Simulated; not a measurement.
# Na2N: a trial structure relaxed

Aim: relax Na2N from this start, random cell with space group Cmc2_1 (No. 36), and see where it ends.

Program: an electronic-structure code. Level of theory: DFT PBE, scalar-relativistic, plane waves, PAW. These are calculated values, not measurements.

1 further run of the same task is left out (it didn't finish).

### Step 1. The system as given

The structure is orthorhombic, space group Cmc2_1 (No. 36). Conventional cell: a = 5.124 Å, b = 7.917 Å, c = 5.492 Å, α = 90.00°, β = 90.00°, γ = 90.00°. Na (site symmetry 1) is surrounded by 1 N at 1.96 Å. N (site symmetry m) has 2 Na at 1.96 Å as nearest neighbours.

Coordinates:

```cif
data_structure
_symmetry_space_group_name_H-M 'P 1'
_symmetry_Int_Tables_number 1
_cell_length_a 4.7151
_cell_length_b 4.7151
_cell_length_c 5.4915
_cell_angle_alpha 90.000
_cell_angle_beta 90.000
_cell_angle_gamma 114.182
_cell_volume 111.38
loop_
_atom_site_label
_atom_site_type_symbol
_atom_site_fract_x
_atom_site_fract_y
_atom_site_fract_z
_atom_site_occupancy
Na1 Na 0.08333 0.41667 0.07180 1
Na2 Na 0.58333 0.91667 0.07180 1
Na3 Na 0.91667 0.58333 0.57180 1
Na4 Na 0.41667 0.08333 0.57180 1
N1 N 0.16667 0.83333 0.19386 1
N2 N 0.83333 0.16667 0.69386 1
```

### Step 2. Rough relaxation on the coarse mesh

input.yaml

```yaml
crystal:
  lattice:
    - [2.5617639146, -3.9584973671, 0.0]
    - [2.5617639146, 3.9584973671, 0.0]
    - [0.0, 0.0, 5.4915292463]
  atoms:
    - { symbol: Na, position: [0.0833333333, 0.4166666667, 0.071802286] }
    - { symbol: Na, position: [0.5833333333, 0.9166666667, 0.071802286] }
    - { symbol: Na, position: [0.9166666667, 0.5833333333, 0.571802286] }
    - { symbol: Na, position: [0.4166666667, 0.0833333333, 0.571802286] }
    - { symbol: "N", position: [0.1666666667, 0.8333333333, 0.1938631633] }
    - { symbol: "N", position: [0.8333333333, 0.1666666667, 0.6938631633] }
basis:
  ecutwfc: 420
kpoints:
  mp_grid: { grid: [4, 4, 4] }
hamiltonian:
  xc: pbe
scf:
  occupations: { method: gaussian, width: 0.1 }
  lower_state_search: "off"
output:
  forces: true
  stress: true
  eigenvalues: true
relax:
  adjacent_minimum: "off"
  f_tol: 0.04
  max_steps: 70
  cell: { stress_tol: 0.4 }
```

Started as:

```console
$ dft run input.yaml --threads 1 --pin off --max-ram 2560MiB --backend cpu --events-out ev --progress --plain --runs-dir out
```

The log of the run:

```text
Warning: RAYON_NUM_THREADS=1 ignored (pool sized by the plan → 1); use --threads N
Engine: dft, x86_64-unknown-linux-gnu
Pseudopotentials: kind: paw
Pseudopotential: Na, paw, valence charge 9, recommended cutoff 420 eV (normal), Na.paw
Pseudopotential: N, paw, valence charge 5, recommended cutoff 420 eV (normal), N.paw
Functional definition: PBE
  parameter kappa = 0.804
  parameter beta = 0.06672455060314922
  exchange = pbe_x(kappa = kappa, mu = beta*pi^2/3)
  correlation = pbe_c(beta = beta)
Crystal: 6 atoms, lattice volume = 111.376 Å³
Basis set: ecut = 420 eV, 2155 PW (Γ), exchange–correlation on 64×64×80 points (8 copies of the dense FFT grid, shifted against one another)
Bands: 29, of which v1, the nominal top of the filled ones, is band 23 counted from 1 (22 counted from 0)
Symmetry: 4 space group operations
Space group: Cmc21 (ITA 36), of the structure as read, at distance tolerance 4.8e-5 Å
k-points: 21 of 64 (time reversal used)
Non-local potential: Na, projectors of the file, l = 0: 3, l = 1: 2, l = 2: 1
Non-local potential: N, projectors of the file, l = 0: 2, l = 1: 2, l = 2: 1
PAW form: soft (Blöchl's): semilocal exchange-correlation on the pseudo side does not see the compensation charge
PAW one-centre angular grid: Na, 110 points (default); XC on 64 Gauss nodes
PAW one-centre angular grid: N, 110 points (default); XC on 64 Gauss nodes
Initial density: superposition of atomic densities (neutral atoms: chi_scale 0, normalization atom), corrected by the library's trained network
Initial wavefunctions: pseudopotential atomic-orbital guess
Functional: x = pbe(κ = 0.804, μ = 0.2195149727645171), c = pbe(β = 0.06672455060314922)
SCF iter   1: F=—  HF=-6706.923834 eV  |F-HF|=—  |Δ(HF+E_count)|=         —  Δρ=6.11e-3  dr2=2.26e-2  ethr=1.77e-3  ⟨swp⟩=5.8  Hψ=2383  notcnv=0  defer=12
preconditioner: auto → LDOS  [metal: Δε(μ)=0.005 eV  Ē_g=8.051 eV  σ=0.100 eV  W_gap=0.03  n_scr=22 (ndim 8)  ℏωp=13.2 eV  f_vac=0.135  D(μ)=13.93/eV (n_scr^D=206)  β→1.0]
SCF iter   2: F=—  HF=-6706.920534 eV  |F-HF|=—  |Δ(HF+E_count)|=   3.30e-3  Δρ=6.27e-3  dr2=1.67e-2  ethr=4.91e-5  ⟨swp⟩=2.2  Hψ=1037  notcnv=0  defer=12
SCF iter   3: F=—  HF=-6706.917470 eV  |F-HF|=—  |Δ(HF+E_count)|=   3.06e-3  Δρ=7.56e-4  dr2=3.44e-4  ethr=3.64e-5  ⟨swp⟩=1.9  Hψ=686  notcnv=0  defer=12
SCF iter   4: F=—  HF=-6706.917687 eV  |F-HF|=—  |Δ(HF+E_count)|=   2.17e-4  Δρ=3.70e-4  dr2=1.15e-4  ethr=7.47e-7  ⟨swp⟩=2.0  Hψ=697  notcnv=0  defer=12
SCF iter   5: F=—  HF=-6706.917710 eV  |F-HF|=—  |Δ(HF+E_count)|=   2.38e-5  Δρ=1.94e-4  dr2=3.84e-5  ethr=2.51e-7  ⟨swp⟩=2.0  Hψ=637  notcnv=0  defer=12
SCF iter   6: F=—  HF=-6706.917729 eV  |F-HF|=—  |Δ(HF+E_count)|=   1.86e-5  Δρ=1.30e-4  dr2=1.68e-5  ethr=8.35e-8  ⟨swp⟩=2.0  Hψ=657  notcnv=0  defer=12
SCF iter   7: F=—  HF=-6706.917730 eV  |F-HF|=—  |Δ(HF+E_count)|=   9.45e-7  Δρ=6.95e-5  dr2=5.38e-6  ethr=3.65e-8  ⟨swp⟩=1.9  Hψ=650  notcnv=0  defer=12
SCF iter   8: F=—  HF=-6706.917730 eV  |F-HF|=—  |Δ(HF+E_count)|=   2.40e-7  Δρ=3.08e-5  dr2=6.04e-7  ethr=1.17e-8  ⟨swp⟩=2.5  Hψ=897  notcnv=0  defer=12
SCF iter   9: F=-6706.917731 eV  HF=-6706.917731 eV  |F-HF|=1.50e-7  |Δ(HF+E_count)|=   7.50e-7  Δρ=1.25e-5  dr2=8.64e-8  ethr=2.17e-10  ⟨swp⟩=7.3  Hψ=2672  notcnv=0
SCF 1 converged in 9 iterations: F = -6706.917731 eV  dr2 = 8.64e-8
relax step   1: F+E_penalty+E_count = -6706.91773111 eV  Δ(F+E_penalty+E_count) = +0.000e0 eV  max|allowed force component| = 3.630e0 eV/Å  Δτ_max = 0.0000 Å  P = +10.000 GPa  Ω = 111.376 Å³  (9 SCF iters, dr2 threshold 1.00e-7 eV, accepted)
Crystal: 6 atoms, lattice volume = 107.985 Å³
Basis set: ecut = 420 eV, 2119 PW (Γ), exchange–correlation on 64×64×80 points (8 copies of the dense FFT grid, shifted against one another)
Initial density: handed on by an earlier stage of this run
Initial wavefunctions: those handed on with the density
iter 1 solved again at ethr=4.96e-4 eV; its pass at ethr=3.10e-3 eV (dr2=2.28e-1 eV) is discarded
SCF iter   1: F=—  HF=-6708.364531 eV  |F-HF|=—  |Δ(HF+E_count)|=         —  Δρ=1.64e-2  dr2=2.31e-1  ethr=4.96e-4  ⟨swp⟩=1.2  Hψ=2997  notcnv=0
preconditioner: auto → LDOS  [metal: Δε(μ)=0.006 eV  Ē_g=8.109 eV  σ=0.100 eV  W_gap=0.03  n_scr=22 (ndim 8)  ℏωp=13.4 eV  f_vac=0.104  D(μ)=11.74/eV (n_scr^D=152)  β→1.0]
SCF iter   2: F=—  HF=-6708.300978 eV  |F-HF|=—  |Δ(HF+E_count)|=   6.36e-2  Δρ=1.17e-2  dr2=6.29e-2  ethr=4.96e-4  ⟨swp⟩=3.0  Hψ=1134  notcnv=0
SCF iter   3: F=—  HF=-6708.300327 eV  |F-HF|=—  |Δ(HF+E_count)|=   6.51e-4  Δρ=4.80e-3  dr2=1.88e-2  ethr=1.37e-4  ⟨swp⟩=2.0  Hψ=847  notcnv=0
SCF iter   4: F=—  HF=-6708.299599 eV  |F-HF|=—  |Δ(HF+E_count)|=   7.28e-4  Δρ=2.76e-3  dr2=8.83e-3  ethr=4.10e-5  ⟨swp⟩=1.0  Hψ=641  notcnv=0
SCF iter   5: F=—  HF=-6708.299789 eV  |F-HF|=—  |Δ(HF+E_count)|=   1.90e-4  Δρ=1.10e-3  dr2=1.29e-3  ethr=1.92e-5  ⟨swp⟩=2.0  Hψ=703  notcnv=0
SCF iter   6: F=—  HF=-6708.299858 eV  |F-HF|=—  |Δ(HF+E_count)|=   6.85e-5  Δρ=3.97e-4  dr2=1.22e-4  ethr=2.80e-6  ⟨swp⟩=2.0  Hψ=736  notcnv=0
SCF iter   7: F=—  HF=-6708.299951 eV  |F-HF|=—  |Δ(HF+E_count)|=   9.33e-5  Δρ=2.07e-4  dr2=1.99e-5  ethr=2.65e-7  ⟨swp⟩=2.2  Hψ=857  notcnv=0
SCF iter   8: F=—  HF=-6708.299956 eV  |F-HF|=—  |Δ(HF+E_count)|=   4.69e-6  Δρ=3.72e-5  dr2=6.79e-7  ethr=4.33e-8  ⟨swp⟩=2.0  Hψ=713  notcnv=0
SCF iter   9: F=-6708.299958 eV  HF=-6708.299958 eV  |F-HF|=1.11e-7  |Δ(HF+E_count)|=   1.99e-6  Δρ=9.83e-6  dr2=4.13e-8  ethr=1.30e-9  ⟨swp⟩=6.0  Hψ=2297  notcnv=0
SCF 2 converged in 9 iterations: F = -6708.299958 eV  dr2 = 4.13e-8
relax step   2: F+E_penalty+E_count = -6708.29995768 eV  Δ(F+E_penalty+E_count) = -1.382e0 eV  max|allowed force component| = 2.358e0 eV/Å  Δτ_max = 0.1374 Å  P = +6.454 GPa  Ω = 107.985 Å³  energy of the carried Pulay correction = +3.547e-3 eV  (9 SCF iters, dr2 threshold 6.00e-7 eV, accepted)
Crystal: 6 atoms, lattice volume = 104.998 Å³
Basis set: ecut = 420 eV, 2071 PW (Γ), exchange–correlation on 64×64×80 points (8 copies of the dense FFT grid, shifted against one another)
iter 1 solved again at ethr=5.19e-4 eV; its pass at ethr=3.10e-3 eV (dr2=2.39e-1 eV) is discarded
SCF iter   1: F=—  HF=-6709.484122 eV  |F-HF|=—  |Δ(HF+E_count)|=         —  Δρ=1.93e-2  dr2=2.41e-1  ethr=5.19e-4  ⟨swp⟩=1.2  Hψ=2995  notcnv=0
preconditioner: auto → LDOS  [metal: Δε(μ)=0.003 eV  Ē_g=20.380 eV  σ=0.100 eV  W_gap=0.01  n_scr=24 (ndim 8)  ℏωp=22.3 eV  f_vac=0.104  D(μ)=9.03/eV (n_scr^D=112)  β→1.0]
SCF iter   2: F=—  HF=-6709.416438 eV  |F-HF|=—  |Δ(HF+E_count)|=   6.77e-2  Δρ=1.39e-2  dr2=8.48e-2  ethr=5.19e-4  ⟨swp⟩=2.8  Hψ=1093  notcnv=0
SCF iter   3: F=—  HF=-6709.409146 eV  |F-HF|=—  |Δ(HF+E_count)|=   7.29e-3  Δρ=3.87e-3  dr2=1.11e-2  ethr=1.84e-4  ⟨swp⟩=2.0  Hψ=845  notcnv=0  defer=1
SCF iter   4: F=—  HF=-6709.409732 eV  |F-HF|=—  |Δ(HF+E_count)|=   5.86e-4  Δρ=1.94e-3  dr2=4.21e-3  ethr=2.40e-5  ⟨swp⟩=1.0  Hψ=639  notcnv=0  defer=1
SCF iter   5: F=—  HF=-6709.410232 eV  |F-HF|=—  |Δ(HF+E_count)|=   5.00e-4  Δρ=7.89e-4  dr2=6.74e-4  ethr=9.15e-6  ⟨swp⟩=2.0  Hψ=713  notcnv=0  defer=1
SCF iter   6: F=—  HF=-6709.410267 eV  |F-HF|=—  |Δ(HF+E_count)|=   3.50e-5  Δρ=3.10e-4  dr2=6.97e-5  ethr=1.47e-6  ⟨swp⟩=2.0  Hψ=726  notcnv=0  defer=1
SCF iter   7: F=—  HF=-6709.410328 eV  |F-HF|=—  |Δ(HF+E_count)|=   6.11e-5  Δρ=8.54e-5  dr2=3.72e-6  ethr=1.52e-7  ⟨swp⟩=2.0  Hψ=761  notcnv=0  defer=1
SCF iter   8: F=-6709.410338 eV  HF=-6709.410337 eV  |F-HF|=1.29e-6  |Δ(HF+E_count)|=   8.86e-6  Δρ=3.00e-5  dr2=3.28e-7  ethr=1.30e-9  ⟨swp⟩=6.3  Hψ=2376  notcnv=0
SCF 3 converged in 8 iterations: F = -6709.410338 eV  dr2 = 3.28e-7
relax step   3: F+E_penalty+E_count = -6709.41033803 eV  Δ(F+E_penalty+E_count) = -1.110e0 eV  max|allowed force component| = 9.282e-1 eV/Å  Δτ_max = 0.1591 Å  P = +3.539 GPa  Ω = 104.998 Å³  energy of the carried Pulay correction = +6.762e-3 eV  (8 SCF iters, dr2 threshold 6.00e-7 eV, accepted)
[... from here on, the SCF cycles and remarks between the steps are left out ...]
relax step   4: F+E_penalty+E_count = -6709.67751128 eV  Δ(F+E_penalty+E_count) = -2.672e-1 eV  max|allowed force component| = 1.546e-1 eV/Å  Δτ_max = 0.0898 Å  P = +2.606 GPa  Ω = 104.646 Å³  energy of the carried Pulay correction = +7.147e-3 eV  (8 SCF iters, dr2 threshold 6.00e-7 eV, accepted)
relax step   5: F+E_penalty+E_count = -6709.78447962 eV  Δ(F+E_penalty+E_count) = -1.070e-1 eV  max|allowed force component| = 6.697e-2 eV/Å  Δτ_max = 0.0962 Å  P = +0.144 GPa  Ω = 107.356 Å³  energy of the carried Pulay correction = +4.217e-3 eV  (8 SCF iters, dr2 threshold 6.00e-7 eV, accepted)
relax step   6: F+E_penalty+E_count = -6709.85443657 eV  Δ(F+E_penalty+E_count) = -6.996e-2 eV  max|allowed force component| = 1.601e-1 eV/Å  Δτ_max = 0.1250 Å  P = -0.793 GPa  Ω = 106.506 Å³  energy of the carried Pulay correction = +5.127e-3 eV  (8 SCF iters, dr2 threshold 6.00e-7 eV, accepted)
relax step   7: F+E_penalty+E_count = -6709.88943033 eV  Δ(F+E_penalty+E_count) = -3.499e-2 eV  max|allowed force component| = 1.945e-1 eV/Å  Δτ_max = 0.0682 Å  P = -1.100 GPa  Ω = 105.912 Å³  energy of the carried Pulay correction = +5.769e-3 eV  (8 SCF iters, dr2 threshold 6.00e-7 eV, accepted)
relax step   8: F+E_penalty+E_count = -6709.85477606 eV  Δ(F+E_penalty+E_count) = +3.465e-2 eV  max|allowed force component| = 2.674e-1 eV/Å  Δτ_max = 0.1906 Å  P = -0.238 GPa  Ω = 104.185 Å³  energy of the carried Pulay correction = +7.653e-3 eV  (9 SCF iters, dr2 threshold 6.00e-7 eV, rejected (line search))
relax step   9: F+E_penalty+E_count = -6709.94250465 eV  Δ(F+E_penalty+E_count) = -5.307e-2 eV  max|allowed force component| = 8.226e-2 eV/Å  Δτ_max = 0.0611 Å  P = -0.401 GPa  Ω = 103.945 Å³  energy of the carried Pulay correction = +7.917e-3 eV  (10 SCF iters, accepted)
relax step  10: F+E_penalty+E_count = -6709.95007525 eV  Δ(F+E_penalty+E_count) = -7.571e-3 eV  max|allowed force component| = 5.029e-3 eV/Å  Δτ_max = 0.0304 Å  P = -0.024 GPa  Ω = 103.046 Å³  energy of the carried Pulay correction = +8.912e-3 eV  (7 SCF iters, dr2 threshold 6.00e-7 eV, accepted)
relax step  11: F+E_penalty+E_count = -6710.00122886 eV  Δ(F+E_penalty+E_count) = -5.115e-2 eV  max|allowed force component| = 5.060e-3 eV/Å  Δτ_max = 0.0000 Å  P = +0.525 GPa  Ω = 103.046 Å³  stress off target by 1.51e0 GPa  SCF on the basis re-selected at this cell (its energy is not comparable with the rows above)  (9 SCF iters)
relax step  12: F+E_penalty+E_count = -6710.01445313 eV  Δ(F+E_penalty+E_count) = -1.322e-2 eV  max|allowed force component| = 1.750e-2 eV/Å  Δτ_max = 0.0214 Å  P = +0.044 GPa  Ω = 104.675 Å³  energy of the carried Pulay correction = -2.098e-3 eV  (8 SCF iters, dr2 threshold 6.00e-7 eV, accepted)
iter 1 solved again at ethr=4.17e-8 eV; its pass at ethr=3.10e-3 eV (dr2=1.92e-5 eV) is discarded
SCF iter   1: F=—  HF=-6710.013514 eV  |F-HF|=—  |Δ(HF+E_count)|=         —  Δρ=3.86e-4  dr2=2.42e-5  ethr=4.17e-8  ⟨swp⟩=3.0  Hψ=3965  notcnv=0
preconditioner: auto → LDOS  [metal: Δε(μ)=0.021 eV  Ē_g=20.543 eV  σ=0.100 eV  W_gap=0.12  n_scr=22 (ndim 8)  ℏωp=22.4 eV  f_vac=0.145  D(μ)=14.58/eV (n_scr^D=208)  β→1.0]
SCF iter   2: F=—  HF=-6710.017463 eV  |F-HF|=—  |Δ(HF+E_count)|=   3.95e-3  Δρ=6.12e-5  dr2=5.71e-6  ethr=4.17e-8  ⟨swp⟩=2.1  Hψ=1025  notcnv=0
SCF iter   3: F=—  HF=-6710.017463 eV  |F-HF|=—  |Δ(HF+E_count)|=   9.52e-7  Δρ=2.62e-5  dr2=1.24e-6  ethr=1.24e-8  ⟨swp⟩=2.0  Hψ=679  notcnv=0
SCF iter   4: F=—  HF=-6710.017465 eV  |F-HF|=—  |Δ(HF+E_count)|=   2.93e-6  Δρ=1.75e-5  dr2=5.89e-7  ethr=2.70e-9  ⟨swp⟩=1.7  Hψ=637  notcnv=0
SCF iter   5: F=—  HF=-6710.017466 eV  |F-HF|=—  |Δ(HF+E_count)|=   2.04e-7  Δρ=1.09e-5  dr2=1.65e-7  ethr=1.28e-9  ⟨swp⟩=1.8  Hψ=642  notcnv=0
SCF iter   6: F=—  HF=-6710.017466 eV  |F-HF|=—  |Δ(HF+E_count)|=   7.17e-8  Δρ=7.15e-6  dr2=7.74e-8  ethr=3.59e-10  ⟨swp⟩=1.0  Hψ=609  notcnv=0
SCF iter   7: F=—  HF=-6710.017466 eV  |F-HF|=—  |Δ(HF+E_count)|=   5.45e-8  Δρ=3.62e-6  dr2=1.64e-8  ethr=1.68e-10  ⟨swp⟩=2.0  Hψ=662  notcnv=0
SCF iter   8: F=-6710.017466 eV  HF=-6710.017466 eV  |F-HF|=3.39e-10  |Δ(HF+E_count)|=   2.02e-8  Δρ=5.41e-7  dr2=3.01e-10  ethr=8.35e-12  ⟨swp⟩=2.0  Hψ=1948  notcnv=0
SCF 13 converged in 8 iterations: F = -6710.017466 eV  dr2 = 3.01e-10
relax step  13: F+E_penalty+E_count = -6710.01746565 eV  Δ(F+E_penalty+E_count) = -3.013e-3 eV  max|allowed force component| = 1.752e-2 eV/Å  Δτ_max = 0.0000 Å  P = +0.085 GPa  Ω = 104.675 Å³  stress off target by 3.26e-1 GPa  SCF on the basis re-selected at this cell (its energy is not comparable with the rows above)  (8 SCF iters)
basis re-selected at this cell: Δ(F+E_penalty+E_count) = -3.013e-3 eV, ΔP = +0.041 GPa vs the last step (what re-selecting the basis moved, of the pressure what is left beyond the Pulay correction that the steps carried, after the strain that the cell walked since its last selection, with what the two solves' SCF thresholds leave and, on support functions, any second-order correction that the steps lacked; it is no measure of the basis error at this ecutwfc). This SCF's stress stands 3.26e-1 GPa from its target on what of the cell is left free (relax.cell.stress_tol is 4.00e-1 GPa) and its largest allowed force component is 1.75e-2 eV/Å (relax.f_tol is 4.00e-2 eV/Å): within both
SCF converged after 8 iterations
Free energy (F): -6710.017466 eV
Harris-Foulkes:  -6710.017466 eV  (|F-HF|=3.39e-10)
Internal energy: -6709.944578 eV  (E = F + TS)
E sigma→0 (E₀):  -6709.981022 eV
Entropy (-TS):   -0.072887 eV (-12.148 meV/atom)
Fermi energy:    3.202749 eV
--- Per-component energies (eV) ---
  E_band       = -865.957714
  E_kinetic    = 733.441761
  E_local      = -5681.122077  (includes V_loc(G=0)·N_el)
  E_nonlocal   = 554.134291
  E_hartree    = 2035.720300
  E_xc         = -273.950958
  E_vxc        = -350.045128  (∫ρ·V_xc dr)
  E_paw        = -1304.489235  (= ΣΔE_a)
  E_vpaw       = -193.807271  (= ΣTr[D̂ρ^β])
  E_aug_tail   = -0.000043  (compensation charges beyond the density's cutoff)
  E_ewald      = -2773.678617
  E_smearing   = -0.072887  (= −TS)
  E_closure    = -0.000000  (closes the sum)
  Σ components = -6710.017466   (vs F -6710.017466, Δ=0.00e0)
--- Forces (eV/Å), atoms counted from 1 ---
  atom   1  Na     0.00876969    -0.01752394     0.00000655
  atom   2  Na    -0.00876969    -0.01752394     0.00000655
  atom   3  Na    -0.00876969     0.01752394     0.00000655
  atom   4  Na     0.00876969     0.01752394     0.00000655
  atom   5  N     -0.00000000     0.00260812    -0.00001412
  atom   6  N      0.00000000    -0.00260812    -0.00001412
  max |Σ_I F_I| component: 2.04e-6 eV/Å
--- Stress (GPa, compression-positive) ---
        0.326358       0.000000       0.000000
        0.000000      -0.003104      -0.000000
        0.000000      -0.000000      -0.066964
  P = ⅓ Tr σ = 0.0854 GPa (0.854 kbar)
--- Band table (eV; the first three rows and the last of 21) ---
  k-point 0: bands = ["-47.8396", "-47.8107", "-47.8018", "-47.8009", "-19.9098", "-19.9053", "-19.8406", "-19.7843", "-19.7819", "-19.7580", "-19.7200", "-19.7148", "-19.6602", "-19.6512", "-19.6156", "-19.6104", "-8.5722", "-7.9365", "2.1093", "2.2697", "2.4398", "2.7143", "3.2072", "3.3854", "3.8940", "8.7750", "9.6124", "10.7427", "11.0940"]
  k-point 1: bands = ["-47.8354", "-47.8149", "-47.8016", "-47.8010", "-19.9074", "-19.9052", "-19.8185", "-19.8130", "-19.8026", "-19.7638", "-19.7055", "-19.6916", "-19.6902", "-19.6709", "-19.5975", "-19.5973", "-8.4511", "-7.9987", "1.9737", "2.2641", "2.5621", "2.5644", "2.7666", "3.2451", "4.9408", "7.8066", "9.8421", "10.5698", "11.3812"]
  k-point 2: bands = ["-47.8251", "-47.8251", "-47.8013", "-47.8013", "-19.9049", "-19.9049", "-19.8319", "-19.8319", "-19.7604", "-19.7604", "-19.7176", "-19.7176", "-19.6903", "-19.6903", "-19.5823", "-19.5823", "-8.1952", "-8.1952", "1.8647", "1.8647", "2.7574", "2.7574", "2.9007", "2.9007", "6.2837", "6.2837", "10.5947", "10.5947", "10.9715"]
  k-point 20: bands = ["-47.8247", "-47.8247", "-47.8016", "-47.8016", "-19.9152", "-19.9152", "-19.8488", "-19.8488", "-19.7618", "-19.7618", "-19.7236", "-19.7236", "-19.6393", "-19.6393", "-19.6068", "-19.6068", "-8.0908", "-8.0908", "1.4389", "1.4389", "2.4572", "2.4572", "3.1246", "3.1246", "6.5980", "6.5980", "9.9755", "9.9755", "10.2722"]
--- Relaxed structure (11 steps of the walk, 10 accepted, 2 SCFs on fresh bases) ---
  F+E_penalty+E_count = -6710.01746565 eV   max|allowed force component| = 1.752e-2 eV/Å   (the final SCF, on the basis selected at the relaxed cell)
  cell:  # Å, volume = 104.6754 Å³
    - [3.0715743873783707, -3.9059205696071793, 0.0]
    - [3.0715743873783707, 3.9059205696071793, 0.0]
    - [0.0, 0.0, 4.362447587710876]
  atoms:
    - { symbol: Na, position: [0.08796594854227971, 0.342532501401254, 0.1124887859341478] }
    - { symbol: Na, position: [0.6574674985987461, 0.9120340514577203, 0.11248878593414781] }
    - { symbol: Na, position: [0.9120340514577203, 0.6574674985987461, 0.6124887859341478] }
    - { symbol: Na, position: [0.342532501401254, 0.08796594854227971, 0.6124887859341478] }
    - { symbol: N, position: [0.15186411057566807, 0.8481358894243319, 0.11249016343170443] }
    - { symbol: N, position: [0.8481358894243319, 0.15186411057566807, 0.6124901634317044] }
```

Wall time 1.7 min (1 thread of Intel Xeon Platinum 8259CL at 2.50GHz (Skylake/Cascade Lake), shared host); peak memory 0.41 GiB.

Step by step:

| step | E - E(step 1) (eV/cell) | largest force component (eV/Å) | pressure (GPa) | volume (Å³) |
| --- | --- | --- | --- | --- |
| 1 | 0.0000 | 3.6295 | 10.00 | 111.38 |
| 2 | -1.3822 | 2.3578 | 6.45 | 107.98 |
| 3 | -2.4926 | 0.9282 | 3.54 | 105.00 |
| 4 | -2.7598 | 0.1546 | 2.61 | 104.65 |
| 5 | -2.8667 | 0.0670 | 0.14 | 107.36 |
| 6 | -2.9367 | 0.1601 | -0.79 | 106.51 |
| 7 | -2.9717 | 0.1945 | -1.10 | 105.91 |
| 8 | -2.9370 | 0.2674 | -0.24 | 104.19 |
| 9 | -3.0248 | 0.0823 | -0.40 | 103.94 |
| 10 | -3.0323 | 0.0050 | -0.02 | 103.05 |
| 11 | -3.0835 | 0.0051 | 0.52 | 103.05 |
| 12 | -3.0967 | 0.0175 | 0.04 | 104.68 |
| 13 | -3.0997 | 0.0175 | 0.09 | 104.68 |

Step 1 is the start. Steps 11, 13 each repeat the geometry before them on a plane-wave basis chosen anew, so the energy can jump there without any move. Step 8 was tried and not accepted.

Lengths and angles in the start's conventional setting:

|  | before | after | change |
| --- | --- | --- | --- |
| a (Å) | 5.124 | 6.143 | +19.9 % |
| b (Å) | 7.917 | 7.812 | -1.3 % |
| c (Å) | 5.492 | 4.362 | -20.6 % |
| volume (Å³/atom) | 18.56 | 17.45 | -6.0 % |
| shortest distance (Å) | 1.957 | 2.457 | +25.5 % |
| space group (0.01 Å) | Cmc2_1 | Cmcm | changed |

[end of part 1 of 2]
